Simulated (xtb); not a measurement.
# CH2BiF3 (BiH2(CF3)) at 4 levels

Aim: a comparison of 4 runs (GFN-FF, GFN2-xTB, GFN0-xTB, GFN1-xTB) of CH2BiF3 (BiH2(CF3)). 

The results are computed with xtb 6.7.1.

3 further runs of the same task are left out: 1 that didn't finish, 2 set aside as unsound or not needed.

**1. Starting point**

CH2BiF3: 7 atoms, total charge 0, spin state singlet. As SMILES, `[H][Bi]([H])[C](F)(F)F`. Geometry: a GFN2-xTB relaxation, a rough one for these elements and not checked as a minimum.

Bond lengths: Bi1–C4 2.379 Å, C4–F5 1.342 Å, C4–F6 1.352 Å, C4–F7 1.351 Å, Bi1–H2 1.764 Å, Bi1–H3 1.763 Å. Angles: Bi1–C4–F5 113.6°, Bi1–C4–F6 112.2°, Bi1–C4–F7 112.2°, F5–C4–F6 106.2°, F5–C4–F7 106.3°, F6–C4–F7 105.7°, H2–Bi1–C4 88.9°, H3–Bi1–C4 89.0°, H2–Bi1–H3 88.5°.

**2. Energy and gradient at GFN-FF (run 1)**

Input file struc.tmol:

```
$coord
      1.043941403027      1.933019750141      2.160429391978  bi
      3.716429882995      1.783240057503      0.174705180222  h
     -0.300485351077      4.118960444802      0.034922138783  h
     -0.806629596297     -1.402006709121     -0.219605072943  c
     -0.774409765872     -1.003860311924     -2.723586674378  f
     -3.252464324877     -1.796713804772      0.407802897694  f
      0.373617752100     -3.632639426629      0.165313241382  f
$end
```

Command:

```sh
xtb struc.tmol -c 0 --grad --gff > xtb.out 2> xtb.err
```

What it wrote:

```text
* xtb version 6.7.1
[...]
         ::                     SUMMARY                     ::
         :::::::::::::::::::::::::::::::::::::::::::::::::::::
         :: total energy              -0.636668342641 Eh    ::
         :: gradient norm              0.045344092128 Eh/a0 ::
         ::.................................................::
         :: bond energy               -0.608513830108 Eh    ::
         :: angle energy               0.001771091237 Eh    ::
         :: torsion energy             0.000025455979 Eh    ::
         :: repulsion energy           0.030509453258 Eh    ::
         :: electrostat energy        -0.057849906658 Eh    ::
         :: dispersion energy         -0.002552504547 Eh    ::
         :: HB energy                  0.000000000000 Eh    ::
         :: XB energy                  0.000000000000 Eh    ::
         :: bonded atm energy         -0.000058101801 Eh    ::
         :: external energy            0.000000000000 Eh    ::
         :: add. restraining           0.000000000000 Eh    ::
         :: total charge              -0.000000000000 e     ::
[...]
molecular dipole:
                 x           y           z       tot (Debye)
 q only:        1.059       1.892       1.020       6.090
           -------------------------------------------------
          | TOTAL ENERGY               -0.636668342641 Eh   |
          | GRADIENT NORM               0.045344092128 Eh/α |
           -------------------------------------------------
########################################################################
[WARNING] Runtime exception occurred
-1- gfnff_setup: Could not read topology file.
########################################################################
[...]
```

Standard error:

```text
normal termination of xtb
```

Wall time 0.039 s (1 thread of Intel Xeon Platinum 8259CL at 2.50GHz (Skylake/Cascade Lake), shared host).

**3. A single-point energy at GFN2-xTB (run 2)**

Input file in.coord:

```
$coord angs
     0.5524300     1.0229100     1.1432500  Bi
     1.9666500     0.9436500     0.0924500  H
    -0.1590100     2.1796600     0.0184800  H
    -0.4268500    -0.7419100    -0.1162100  C
    -0.4098000    -0.5312200    -1.4412600  F
    -1.7211300    -0.9507800     0.2158000  F
     0.1977100    -1.9223100     0.0874800  F
$end
```

Command:

```sh
xtb in.coord --sp --gfn 2 --json | tee out.txt
```

What it wrote:

```text
* xtb version 6.7.1
[...]
          :  # basis functions                  22          :
[...]
          :  # electrons                        32          :
[...]
          :  Hamiltonian                  GFN2-xTB          :
[...]
          :  net charge                          0          :
          :  unpaired electrons                  0          :
[...]
   *** convergence criteria satisfied after 12 iterations ***
[...]
         ::                     SUMMARY                     ::
         :::::::::::::::::::::::::::::::::::::::::::::::::::::
         :: total energy             -19.714573570646 Eh    ::
         :: gradient norm              0.000901677437 Eh/a0 ::
         :: HOMO-LUMO gap              5.659953914087 eV    ::
         ::.................................................::
         :: SCC energy               -19.751692500315 Eh    ::
         :: -> isotropic ES            0.048901845503 Eh    ::
         :: -> anisotropic ES          0.002435064042 Eh    ::
         :: -> anisotropic XC         -0.015537706029 Eh    ::
         :: -> dispersion             -0.004103403236 Eh    ::
         :: repulsion energy           0.037118929670 Eh    ::
         :: add. restraining           0.000000000000 Eh    ::
         :: total charge               0.000000000000 e     ::
         :::::::::::::::::::::::::::::::::::::::::::::::::::::
[...]
        16        2.0000           -0.4293446             -11.6831 (HOMO)
        17                         -0.2213451              -6.0231 (LUMO)
[...]
          | TOTAL ENERGY              -19.714573570646 Eh   |
          | GRADIENT NORM               0.000901677437 Eh/α |
          | HOMO-LUMO GAP               5.659953914087 eV   |
           -------------------------------------------------
[...]
```

Standard error:

```text
normal termination of xtb
```

Run time: 0.049 s. Hardware: 1 thread of Intel Xeon Platinum 8259CL at 2.50GHz (Skylake/Cascade Lake), shared host.

Run 3 isn't shown in full; the table further down has it.

**4. Energy and gradient at GFN1-xTB (run 4)**

Input file start.xyz:

```xyz
7

Bi     0.552430     1.022910     1.143250
H      1.966650     0.943650     0.092450
H     -0.159010     2.179660     0.018480
C     -0.426850    -0.741910    -0.116210
F     -0.409800    -0.531220    -1.441260
F     -1.721130    -0.950780     0.215800
F      0.197710    -1.922310     0.087480
```

Command:

```sh
xtb start.xyz --json --gfn 1 --grad | tee run.log
```

What it wrote:

```text
* xtb version 6.7.1
[...]
          :  # basis functions                  24          :
[...]
          :  # electrons                        32          :
[...]
          :  Hamiltonian                  GFN1-xTB          :
[...]
          :  net charge                          0          :
          :  unpaired electrons                  0          :
[...]
   *** convergence criteria satisfied after 10 iterations ***
[...]
         ::                     SUMMARY                     ::
         :::::::::::::::::::::::::::::::::::::::::::::::::::::
         :: total energy             -20.845058096245 Eh    ::
         :: gradient norm              0.016118837031 Eh/a0 ::
         :: HOMO-LUMO gap              6.222238432773 eV    ::
         ::.................................................::
         :: SCC energy               -20.874496937398 Eh    ::
         :: -> electrostatic           0.076874825675 Eh    ::
         :: repulsion energy           0.031267518480 Eh    ::
         :: dispersion energy         -0.001828677328 Eh    ::
         :: halogen bond corr.         0.000000000000 Eh    ::
         :: add. restraining           0.000000000000 Eh    ::
         :: total charge               0.000000000000 e     ::
         :::::::::::::::::::::::::::::::::::::::::::::::::::::
[...]
        16        2.0000           -0.4250258             -11.5655 (HOMO)
        17                         -0.1963627              -5.3433 (LUMO)
[...]
          | TOTAL ENERGY              -20.845058096245 Eh   |
          | GRADIENT NORM               0.016118837031 Eh/α |
          | HOMO-LUMO GAP               6.222238432773 eV   |
           -------------------------------------------------
[...]
```

Standard error:

```text
normal termination of xtb
```

Wall time 0.055 s (1 thread of Intel Xeon Platinum 8259CL at 2.50GHz (Skylake/Cascade Lake), shared host).

**5. The series**

| run | level | task | energy (Eh) | dipole moment (D) | dispersion energy (kJ/mol) | largest force (eV/Å) | wall time |
| --- | --- | --- | --- | --- | --- | --- | --- |
| 1 | GFN-FF | gradient | -0.636668 | 6.09 | -6.70 | 1.517 | 0.039 s |
| 2 | GFN2-xTB | energy | -19.714574 | 5.06 | -10.77 | – | 0.049 s |
| 3 | GFN0-xTB | gradient | -17.422216 | 8.47 | -4.20 | 2.192 | 0.039 s |
| 4 | GFN1-xTB | gradient | -20.845058 | 5.74 | -4.80 | 0.566 | 0.055 s |

**6. Results**

| quantity | value |
| --- | --- |
| run 4: total energy | -20.84506 Eh |
| run 4: dipole moment | 5.74 D |
| run 4: HOMO energy | -11.57 eV |
| run 4: LUMO energy | -5.34 eV |
| run 4: HOMO–LUMO gap | 6.22 eV |
| run 4: dispersion energy | -4.80 kJ/mol |
| run 4: largest force on an atom | 0.566 eV/Å |

The dipole moment (its size) runs from 5.06 D (GFN2-xTB) to 8.47 D (GFN0-xTB). Over runs 2, 3, 4 the HOMO–LUMO gap runs from 5.66 eV (GFN2-xTB) to 6.49 eV (GFN0-xTB). Force-field and semi-empirical energies have zeros of their own, so their totals don't compare. All runs together took 0.18 s, the longest 0.055 s.
